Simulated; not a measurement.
# Ge2H4: a reaction over two bond lengths

The runs use an electronic-structure code; RKS r2SCAN0-D4/def2-SVP.

## 1. Reference: Ge2H4 by itself

Contents of input.yaml:

```yaml
crystal:
  periodic: [false, false, false]
  atoms:
    - { symbol: H, position_ang: [-0.898639, -0.655412, -0.348644] }
    - { symbol: Ge, position_ang: [0.830729, -1.151627, -0.133579] }
    - { symbol: Ge, position_ang: [-0.788186, 1.147478, 0.195691] }
    - { symbol: H, position_ang: [-0.545015, 1.483299, -1.364658] }
    - { symbol: H, position_ang: [0.887401, 0.569401, 0.221998] }
    - { symbol: H, position_ang: [0.513711, -1.393039, 1.429293] }
basis:
  gaussian: { orbitals: def2-SVP }
hamiltonian:
  xc: { name: r2SCAN0 }
  dispersion: d4
output:
  forces: true
relax:
  f_tol: 0.02
  max_steps: 120
  constraints: [{ distance: [0, 2] }, { distance: [0, 1] }]
  escape_saddle: false
```

Started as:

```
> dft run input.yaml --threads 1 --pin off --max-ram 2560MiB --backend cpu --events-out ev --progress --plain --runs-dir out
```

Q: Estimate wall time and peak memory on 1 thread of Intel Xeon 6975P-C (Granite Rapids), shared host.

About 21 s, with a peak of 0.2 GiB.
